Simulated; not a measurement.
# Ca2F: a trial structure relaxed, part 3 of 4

Where does Ca2F go from the start given, marcasite type (Pnnm, No. 58)?

DFT r2SCAN, scalar-relativistic, plane waves, PAW. Earlier steps stand in the parts before.

### 4 Coarse relaxation (candidate A)

input.yaml reads:

```yaml
crystal:
  lattice:
    - [6.1620738047, 0.0, 0.0]
    - [0.0, 7.6089999942, 0.0]
    - [0.0, 0.0, 3.4886188496]
  atoms:
    - { symbol: Ca, position: [0.2639561811, 0.3928097275, 0.0] }
    - { symbol: Ca, position: [0.7360438189, 0.6071902725, 0.0] }
    - { symbol: Ca, position: [0.7639561811, 0.1071902725, 0.5] }
    - { symbol: Ca, position: [0.2360438189, 0.8928097275, 0.5] }
    - { symbol: F, position: [0.0, 0.0, 0.0] }
    - { symbol: F, position: [0.5, 0.5, 0.5] }
basis:
  ecutwfc: 500
kpoints:
  mp_grid: { grid: [4, 2, 6] }
hamiltonian:
  xc: r2scan
scf:
  occupations: { method: gaussian, width: 0.1 }
  lower_state_search: "off"
output:
  forces: true
  stress: true
  eigenvalues: true
relax:
  adjacent_minimum: "off"
  f_tol: 0.04
  max_steps: 70
  cell: { stress_tol: 0.4 }
```

Command:

```sh
> dft run input.yaml --threads 1 --pin off --max-ram 3072MiB --backend cpu --events-out ev --progress --plain --runs-dir out
```

Log:

```text
Warning: RAYON_NUM_THREADS=1 ignored (pool sized by the plan → 1); use --threads N
Engine: dft, aarch64-unknown-linux-gnu
Pseudopotentials: kind: paw
Pseudopotential: Ca, paw, valence charge 10, recommended cutoff 500 eV (meta_gga), Ca.paw
Pseudopotential: F, paw, valence charge 7, recommended cutoff 500 eV (meta_gga), F.paw
Functional definition: r2SCAN
  parameter k0 = 0.174
  parameter k1 = 0.065
  parameter a1 = 4.9479
  exchange = r2scan_x(k0 = k0, k1 = k1, a1 = a1)
  correlation = r2scan_c
Crystal: 6 atoms, lattice volume = 163.572 Å³
Basis set: ecut = 500 eV, 4133 PW (Γ), exchange–correlation on 180×240×108 points (64 copies of the dense FFT grid, shifted against one another)
Bands: 33, of which v1, the nominal top of the filled ones, is band 27 counted from 1 (26 counted from 0)
Symmetry: 8 space group operations
Space group: Pnnm (ITA 58), of the structure as read, at distance tolerance 5.5e-5 Å
k-points: 24 of 48
Non-local potential: Ca, projectors of the file, l = 0: 3, l = 1: 2, l = 2: 2
Non-local potential: F, projectors of the file, l = 0: 2, l = 1: 2, l = 2: 1
PAW form: soft (Blöchl's): semilocal exchange-correlation on the pseudo side does not see the compensation charge
PAW frozen core: Ca, regenerated for the run's functional (the file was generated under x = pbe(κ = 0.804, μ = 0.2195149727645171), c = pbe(β = 0.06672455060314922))
PAW frozen core: F, regenerated for the run's functional (the file was generated under x = pbe(κ = 0.804, μ = 0.2195149727645171), c = pbe(β = 0.06672455060314922))
PAW one-centre angular grid: Ca, 302 points (default); XC on 160 Gauss nodes
PAW one-centre angular grid: F, 302 points (default); XC on 160 Gauss nodes
Initial density: superposition of atomic densities (neutral atoms: chi_scale 0, normalization atom), corrected by the library's trained network
Initial wavefunctions: pseudopotential atomic-orbital guess
Functional: x = r2scan, c = r2scan; τ floored in thin density (d = 2e-4 eV/Å³)
SCF iter   1: F=-8911.015322 eV  HF=-8910.976869 eV  |F-HF|=3.85e-2  |Δ(HF+E_count)|=         —  Δρ=8.89e-3  dr2=1.46e-1  dr2_τ=7.59e-2  ethr=1.77e-3  ⟨swp⟩=8.5  Hψ=3929  notcnv=0
preconditioner: auto → Kerker (q_TF=auto, 2.268 Å⁻¹)  [metal: Δε(μ)=0.066 eV  Ē_g=7.211 eV  σ=0.100 eV  W_gap=0.35  n_scr=38 (ndim 8)  ℏωp=12.3 eV  f_vac=0.000  D(μ)=3.59/eV (n_scr^D=20)]
SCF iter   2: F=-8911.073213 eV  HF=-8911.093003 eV  |F-HF|=1.98e-2  |Δ(HF+E_count)|=   1.16e-1  Δρ=3.95e-3  dr2=3.44e-2  dr2_τ=1.28e-3  ethr=2.70e-4  ⟨swp⟩=2.0  Hψ=1757  notcnv=0  defer=19
SCF iter   3: F=-8911.081709 eV  HF=-8911.084000 eV  |F-HF|=2.29e-3  |Δ(HF+E_count)|=   9.00e-3  Δρ=1.47e-3  dr2=6.46e-3  dr2_τ=2.26e-4  ethr=6.37e-5  ⟨swp⟩=2.9  Hψ=1486  notcnv=0  defer=19
SCF iter   4: F=-8911.082846 eV  HF=-8911.082999 eV  |F-HF|=1.52e-4  |Δ(HF+E_count)|=   1.00e-3  Δρ=5.24e-4  dr2=6.49e-4  dr2_τ=2.96e-5  ethr=1.20e-5  ⟨swp⟩=3.0  Hψ=1557  notcnv=0  defer=19
SCF iter   5: F=-8911.082971 eV  HF=-8911.082995 eV  |F-HF|=2.40e-5  |Δ(HF+E_count)|=   3.72e-6  Δρ=1.66e-4  dr2=5.61e-5  dr2_τ=3.24e-6  ethr=1.20e-6  ⟨swp⟩=2.0  Hψ=1086  notcnv=0  defer=19
SCF iter   6: F=-8911.082770 eV  HF=-8911.082776 eV  |F-HF|=5.67e-6  |Δ(HF+E_count)|=   2.19e-4  Δρ=4.61e-5  dr2=8.75e-6  dr2_τ=2.36e-7  ethr=1.04e-7  ⟨swp⟩=2.0  Hψ=1249  notcnv=0  defer=19
SCF iter   7: F=-8911.082774 eV  HF=-8911.082774 eV  |F-HF|=7.40e-8  |Δ(HF+E_count)|=   1.87e-6  Δρ=2.23e-5  dr2=6.79e-7  dr2_τ=6.99e-8  ethr=1.62e-8  ⟨swp⟩=2.6  Hψ=1345  notcnv=0  defer=19
SCF iter   8: F=-8911.082774 eV  HF=-8911.082774 eV  |F-HF|=2.18e-9  |Δ(HF+E_count)|=   1.08e-7  Δρ=4.42e-6  dr2=5.15e-8  dr2_τ=2.00e-9  ethr=1.85e-10  ⟨swp⟩=10.3  Hψ=3841  notcnv=0
SCF 1 converged in 8 iterations: F = -8911.082774 eV  dr2 = 5.15e-8
relax step   1: F+E_penalty+E_count = -8911.08277399 eV  Δ(F+E_penalty+E_count) = +0.000e0 eV  max|allowed force component| = 5.307e-2 eV/Å  Δτ_max = 0.0000 Å  P = +0.140 GPa  Ω = 163.572 Å³  (8 SCF iters, dr2 threshold 1.00e-7 eV, accepted)
Crystal: 6 atoms, lattice volume = 164.059 Å³
Basis set: ecut = 500 eV, 4163 PW (Γ), exchange–correlation on 180×240×108 points (64 copies of the dense FFT grid, shifted against one another)
Initial density: handed on by an earlier stage of this run
Initial wavefunctions: those handed on with the density
iter 1 solved again at ethr=4.91e-5 eV; its pass at ethr=3.10e-3 eV (dr2=2.65e-2 eV) is discarded
SCF iter   1: F=-8911.067442 eV  HF=-8910.884460 eV  |F-HF|=1.83e-1  |Δ(HF+E_count)|=         —  Δρ=3.81e-3  dr2=2.69e-2  dr2_τ=5.22e-1  ethr=4.91e-5  ⟨swp⟩=1.5  Hψ=4901  notcnv=0
preconditioner: auto → Kerker (q_TF=auto, 2.267 Å⁻¹)  [metal: Δε(μ)=0.093 eV  Ē_g=6.902 eV  σ=0.100 eV  W_gap=0.48  n_scr=38 (ndim 8)  ℏωp=12.3 eV  f_vac=0.000  D(μ)=3.66/eV (n_scr^D=20)]
SCF iter   2: F=-8911.081774 eV  HF=-8911.087717 eV  |F-HF|=5.94e-3  |Δ(HF+E_count)|=   2.03e-1  Δρ=2.06e-3  dr2=9.91e-3  dr2_τ=5.86e-4  ethr=4.91e-5  ⟨swp⟩=2.0  Hψ=1680  notcnv=0
SCF iter   3: F=-8911.084649 eV  HF=-8911.084103 eV  |F-HF|=5.46e-4  |Δ(HF+E_count)|=   3.61e-3  Δρ=7.62e-4  dr2=6.24e-4  dr2_τ=1.95e-4  ethr=1.84e-5  ⟨swp⟩=2.0  Hψ=1393  notcnv=0
SCF iter   4: F=-8911.084748 eV  HF=-8911.084707 eV  |F-HF|=4.06e-5  |Δ(HF+E_count)|=   6.04e-4  Δρ=3.14e-4  dr2=1.72e-4  dr2_τ=2.83e-5  ethr=1.16e-6  ⟨swp⟩=2.5  Hψ=1464  notcnv=0
SCF iter   5: F=-8911.084561 eV  HF=-8911.084571 eV  |F-HF|=9.95e-6  |Δ(HF+E_count)|=   1.36e-4  Δρ=1.55e-4  dr2=2.46e-5  dr2_τ=2.61e-6  ethr=3.19e-7  ⟨swp⟩=2.8  Hψ=1461  notcnv=0
SCF iter   6: F=-8911.084568 eV  HF=-8911.084569 eV  |F-HF|=7.58e-7  |Δ(HF+E_count)|=   2.26e-6  Δρ=4.78e-5  dr2=5.03e-6  dr2_τ=1.99e-7  ethr=4.55e-8  ⟨swp⟩=2.0  Hψ=1272  notcnv=0
SCF iter   7: F=-8911.084570 eV  HF=-8911.084570 eV  |F-HF|=3.28e-8  |Δ(HF+E_count)|=   8.52e-7  Δρ=1.69e-5  dr2=6.37e-7  dr2_τ=4.30e-8  ethr=9.31e-9  ⟨swp⟩=2.0  Hψ=1010  notcnv=0
SCF iter   8: F=-8911.084570 eV  HF=-8911.084570 eV  |F-HF|=8.73e-10  |Δ(HF+E_count)|=   2.44e-7  Δρ=3.68e-6  dr2=2.90e-8  dr2_τ=2.31e-9  ethr=1.11e-9  ⟨swp⟩=6.3  Hψ=3480  notcnv=0
SCF 2 converged in 8 iterations: F = -8911.084570 eV  dr2 = 2.90e-8
relax step   2: F+E_penalty+E_count = -8911.08457010 eV  Δ(F+E_penalty+E_count) = -1.796e-3 eV  max|allowed force component| = 5.663e-2 eV/Å  Δτ_max = 0.0500 Å  P = +0.060 GPa  Ω = 164.059 Å³  energy of the carried Pulay correction = -1.099e-4 eV  (8 SCF iters, dr2 threshold 6.00e-7 eV, accepted)
Crystal: 6 atoms, lattice volume = 164.568 Å³
Basis set: ecut = 500 eV, 4159 PW (Γ), exchange–correlation on 180×240×108 points (64 copies of the dense FFT grid, shifted against one another)
iter 1 solved again at ethr=8.90e-6 eV; its pass at ethr=3.10e-3 eV (dr2=4.81e-3 eV) is discarded
SCF iter   1: F=-8911.086873 eV  HF=-8911.032377 eV  |F-HF|=5.45e-2  |Δ(HF+E_count)|=         —  Δρ=1.72e-3  dr2=4.83e-3  dr2_τ=1.15e-1  ethr=8.90e-6  ⟨swp⟩=2.0  Hψ=4654  notcnv=0
preconditioner: auto → Resta (q_TF=auto, 2.266 Å⁻¹)  ε∞=4.2  [insulator: Δε(μ)=0.099 eV  Ē_g=6.915 eV  σ=0.100 eV  W_gap=0.51  n_scr=38 (ndim 8)  ℏωp=12.3 eV  f_vac=0.000  D(μ)=3.44/eV (n_scr^D=16)  ε∞_Penn≈4.2]
SCF iter   2: F=-8911.090238 eV  HF=-8911.091048 eV  |F-HF|=8.09e-4  |Δ(HF+E_count)|=   5.87e-2  Δρ=8.73e-4  dr2=1.36e-3  dr2_τ=1.32e-4  ethr=8.90e-6  ⟨swp⟩=2.0  Hψ=1680  notcnv=0
SCF iter   3: F=-8911.090499 eV  HF=-8911.090609 eV  |F-HF|=1.10e-4  |Δ(HF+E_count)|=   4.39e-4  Δρ=4.96e-4  dr2=2.43e-4  dr2_τ=4.36e-5  ethr=2.52e-6  ⟨swp⟩=2.0  Hψ=1394  notcnv=0
SCF iter   4: F=-8911.090431 eV  HF=-8911.090416 eV  |F-HF|=1.54e-5  |Δ(HF+E_count)|=   1.93e-4  Δρ=1.48e-4  dr2=1.97e-5  dr2_τ=5.38e-6  ethr=4.50e-7  ⟨swp⟩=2.0  Hψ=1308  notcnv=0
SCF iter   5: F=-8911.090436 eV  HF=-8911.090438 eV  |F-HF|=1.68e-6  |Δ(HF+E_count)|=   2.23e-5  Δρ=4.24e-5  dr2=3.63e-6  dr2_τ=3.30e-7  ethr=3.65e-8  ⟨swp⟩=2.0  Hψ=1298  notcnv=0
SCF iter   6: F=-8911.090438 eV  HF=-8911.090438 eV  |F-HF|=5.86e-8  |Δ(HF+E_count)|=   2.46e-7  Δρ=1.33e-5  dr2=3.62e-7  dr2_τ=3.45e-8  ethr=1.11e-9  ⟨swp⟩=4.9  Hψ=3672  notcnv=0
SCF 3 converged in 6 iterations: F = -8911.090438 eV  dr2 = 3.62e-7
relax step   3: F+E_penalty+E_count = -8911.09043767 eV  Δ(F+E_penalty+E_count) = -5.868e-3 eV  max|allowed force component| = 3.075e-2 eV/Å  Δτ_max = 0.0233 Å  P = -0.012 GPa  Ω = 164.568 Å³  energy of the carried Pulay correction = -2.244e-4 eV  (6 SCF iters, dr2 threshold 6.00e-7 eV, accepted)
Initial wavefunctions: pseudopotential atomic-orbital guess (no wavefunctions were taken with the density)
iter 1 solved again at ethr=2.70e-8 eV; its pass at ethr=3.10e-3 eV (dr2=1.46e-5 eV) is discarded
SCF iter   1: F=-8911.090833 eV  HF=-8911.090786 eV  |F-HF|=4.69e-5  |Δ(HF+E_count)|=         —  Δρ=5.89e-5  dr2=6.40e-7  dr2_τ=9.34e-7  ethr=2.70e-8  ⟨swp⟩=3.6  Hψ=6498  notcnv=0
preconditioner: auto → Resta (q_TF=auto, 2.266 Å⁻¹)  ε∞=4.2  [insulator: Δε(μ)=0.100 eV  Ē_g=6.897 eV  σ=0.100 eV  W_gap=0.52  n_scr=38 (ndim 8)  ℏωp=12.3 eV  f_vac=0.000  D(μ)=3.48/eV (n_scr^D=16)  ε∞_Penn≈4.2]
SCF iter   2: F=-8911.090625 eV  HF=-8911.090613 eV  |F-HF|=1.20e-5  |Δ(HF+E_count)|=   1.73e-4  Δρ=3.01e-5  dr2=2.02e-7  dr2_τ=6.04e-7  ethr=1.19e-9  ⟨swp⟩=2.0  Hψ=1294  notcnv=0
SCF iter   3: F=-8911.090625 eV  HF=-8911.090625 eV  |F-HF|=3.13e-9  |Δ(HF+E_count)|=   1.22e-5  Δρ=3.66e-6  dr2=1.98e-8  dr2_τ=1.46e-9  ethr=3.74e-10  ⟨swp⟩=2.0  Hψ=1358  notcnv=0
SCF iter   4: F=-8911.090625 eV  HF=-8911.090625 eV  |F-HF|=3.76e-9  |Δ(HF+E_count)|=   6.42e-9  Δρ=2.44e-6  dr2=6.29e-9  dr2_τ=8.19e-10  ethr=7.11e-12  ⟨swp⟩=8.3  Hψ=3816  notcnv=0
SCF iter   5: F=-8911.090625 eV  HF=-8911.090625 eV  |F-HF|=3.45e-9  |Δ(HF+E_count)|=   2.40e-9  Δρ=5.63e-7  dr2=2.72e-10  dr2_τ=1.76e-10  ethr=7.11e-12  ⟨swp⟩=4.0  Hψ=2410  notcnv=0
SCF 4 converged in 5 iterations: F = -8911.090625 eV  dr2 = 2.72e-10
relax step   4: F+E_penalty+E_count = -8911.09062521 eV  Δ(F+E_penalty+E_count) = -1.875e-4 eV  max|allowed force component| = 3.046e-2 eV/Å  Δτ_max = 0.0000 Å  P = -0.013 GPa  Ω = 164.568 Å³  stress off target by 1.13e-1 GPa  SCF on the basis re-selected at this cell (its energy is not comparable with the rows above)  (5 SCF iters)
basis re-selected at this cell: Δ(F+E_penalty+E_count) = -1.875e-4 eV, ΔP = -0.001 GPa vs the last step (what re-selecting the basis moved, of the pressure what is left beyond the Pulay correction that the steps carried, after the strain that the cell walked since its last selection, with what the two solves' SCF thresholds leave and, on support functions, any second-order correction that the steps lacked; it is no measure of the basis error at this ecutwfc). This SCF's stress stands 1.13e-1 GPa from its target on what of the cell is left free (relax.cell.stress_tol is 4.00e-1 GPa) and its largest allowed force component is 3.05e-2 eV/Å (relax.f_tol is 4.00e-2 eV/Å): within both
SCF converged after 5 iterations
Free energy (F): -8911.090625 eV
Harris-Foulkes:  -8911.090625 eV  (|F-HF|=3.45e-9)
Internal energy: -8911.073204 eV  (E = F + TS)
E sigma→0 (E₀):  -8911.081914 eV
Entropy (-TS):   -0.017422 eV (-2.904 meV/atom)
Fermi energy:    6.300753 eV
--- Per-component energies (eV) ---
  E_band       = -803.097774
  E_kinetic    = 1521.411417
  E_local      = -4865.803544  (includes V_loc(G=0)·N_el)
  E_nonlocal   = 397.801358
  E_hartree    = 1732.691359
  E_xc         = -701.699133
  E_vxc        = -1002.493526  (∫ρ·V_xc dr)
  E_paw        = -3860.479183  (= ΣΔE_a)
  E_vpaw       = -382.961021  (= ΣTr[D̂ρ^β])
  E_aug_tail   = 0.002094  (compensation charges beyond the density's cutoff)
  E_vtau       = 63.562953  (kinetic-family band-sum trace: ∫τ·v_τ [+ j·A + Jᵃ·Aᵃ] dr)
  E_ewald      = -3134.052127
  E_core_change = -0.945444  (= ΣΔE_core)
  E_smearing   = -0.017422  (= −TS)
  E_closure    = -0.000000  (closes the sum)
  Σ components = -8911.090625   (vs F -8911.090625, Δ=0.00e0)
--- Forces (eV/Å), atoms counted from 1 ---
  atom   1  Ca     0.03045997     0.00506223     0.00000000
  atom   2  Ca    -0.03045997    -0.00506223     0.00000000
  atom   3  Ca     0.03045997    -0.00506223     0.00000000
  atom   4  Ca    -0.03045997     0.00506223     0.00000000
  atom   5  F     -0.00000000     0.00000000     0.00000000
  atom   6  F      0.00000000     0.00000000     0.00000000
  max |Σ_I F_I| component: 1.39e-17 eV/Å
--- Stress (GPa, compression-positive) ---
       -0.112540      -0.000000       0.000000
       -0.000000       0.054449       0.000000
        0.000000       0.000000       0.018533
  P = ⅓ Tr σ = -0.0132 GPa (-0.132 kbar)
--- Band table (eV; the first three rows and the last of 24) ---
  k-point 0: bands = ["-37.7889", "-37.7814", "-37.7615", "-37.7600", "-21.2215", "-21.1968", "-17.9038", "-17.8773", "-17.8575", "-17.8385", "-17.8114", "-17.8032", "-17.7966", "-17.7882", "-17.7739", "-17.7710", "-17.7683", "-17.7655", "-1.8090", "-1.7986", "-1.6481", "-1.6227", "-1.3057", "-1.3016", "2.8137", "5.3589", "5.5889", "6.2201", "6.7932", "7.3083", "7.6661", "7.9658", "8.4795"]
  k-point 1: bands = ["-37.7826", "-37.7760", "-37.7563", "-37.7550", "-21.2193", "-21.1985", "-17.9342", "-17.9217", "-17.8917", "-17.8662", "-17.8540", "-17.8336", "-17.8291", "-17.8259", "-17.7979", "-17.7817", "-17.7032", "-17.6984", "-1.7577", "-1.7562", "-1.7512", "-1.7119", "-1.2785", "-1.2774", "3.2479", "5.5787", "5.7215", "6.4346", "6.9201", "7.3504", "7.8736", "8.1603", "8.6903"]
  k-point 2: bands = ["-37.7694", "-37.7656", "-37.7457", "-37.7450", "-21.2177", "-21.2063", "-18.0094", "-17.9991", "-17.9535", "-17.9513", "-17.8642", "-17.8470", "-17.8359", "-17.8279", "-17.7851", "-17.7734", "-17.7222", "-17.7216", "-1.9282", "-1.8830", "-1.6774", "-1.6764", "-1.2269", "-1.2207", "4.3563", "6.0705", "6.1181", "6.7693", "6.7818", "7.5164", "7.7073", "8.7138", "8.7386"]
  k-point 23: bands = ["-37.7563", "-37.7563", "-37.7456", "-37.7456", "-21.2149", "-21.2149", "-18.0228", "-18.0228", "-17.9988", "-17.9988", "-17.8460", "-17.8460", "-17.8278", "-17.8278", "-17.7793", "-17.7793", "-17.7567", "-17.7567", "-1.9733", "-1.9733", "-1.6465", "-1.6465", "-1.2042", "-1.2042", "6.2014", "6.2014", "6.5684", "6.5684", "6.6744", "6.6744", "8.1025", "8.1025", "8.1501"]
--- Relaxed structure (3 steps of the walk, 3 accepted, 1 SCFs on fresh bases) ---
  F+E_penalty+E_count = -8911.09062521 eV   max|allowed force component| = 3.046e-2 eV/Å   (the final SCF, on the basis selected at the relaxed cell)
  cell:  # Å, volume = 164.5682 Å³
    - [6.120816548273805, 0.0, 1.6953319399029809e-35]
    - [2.679571820471178e-34, 7.731962738302925, 1.339785910235589e-34]
    - [9.598013833205643e-36, 6.142728853251612e-35, 3.477337798494868]
  atoms:
    - { symbol: Ca, position: [0.2635989692063922, 0.38915841422286773, -2.6727647100921956e-51] }
    - { symbol: Ca, position: [0.7364010307936079, 0.6108415857771318, 0.0] }
    - { symbol: Ca, position: [0.7635989692063921, 0.11084158577713203, 0.4999999999999999] }
    - { symbol: Ca, position: [0.2364010307936078, 0.8891584142228677, 0.4999999999999999] }
    - { symbol: F, position: [-9.011735630431778e-34, 2.279831091206599e-19, -1.1591269220898192e-69] }
    - { symbol: F, position: [0.49999999999999994, 0.4999999999999999, 0.4999999999999999] }
```

Run time: 86 s. Hardware: 1 thread of Arm Neoverse V1, shared host; peak memory 0.75 GiB.

Step by step:

| step | energy from step 1 (eV/cell) | largest force component (eV/Å) | pressure (GPa) | volume (Å³) |
| --- | --- | --- | --- | --- |
| 1 | 0.0000 | 0.0531 | 0.14 | 163.57 |
| 2 | -0.0018 | 0.0566 | 0.06 | 164.06 |
| 3 | -0.0077 | 0.0307 | -0.01 | 164.57 |
| 4 | -0.0079 | 0.0305 | -0.01 | 164.57 |

Step 1 is the start. Step 4 repeats the geometry before it on a plane-wave basis chosen anew for that cell, so its energy need not be comparable with the rows above.

|  | before | after | change |
| --- | --- | --- | --- |
| a (Å) | 6.162 | 6.121 | -0.7 % |
| b (Å) | 7.609 | 7.732 | +1.6 % |
| c (Å) | 3.489 | 3.477 | -0.3 % |
| volume (Å³/atom) | 27.26 | 27.43 | +0.6 % |
| shortest distance (Å) | 2.413 | 2.419 | +0.2 % |
| space group (0.01 Å) | Pnnm | Pnnm | same |

The run keeps the 8 symmetry operations of the start, so it could not have lowered the symmetry.

[end of part 3 of 4]
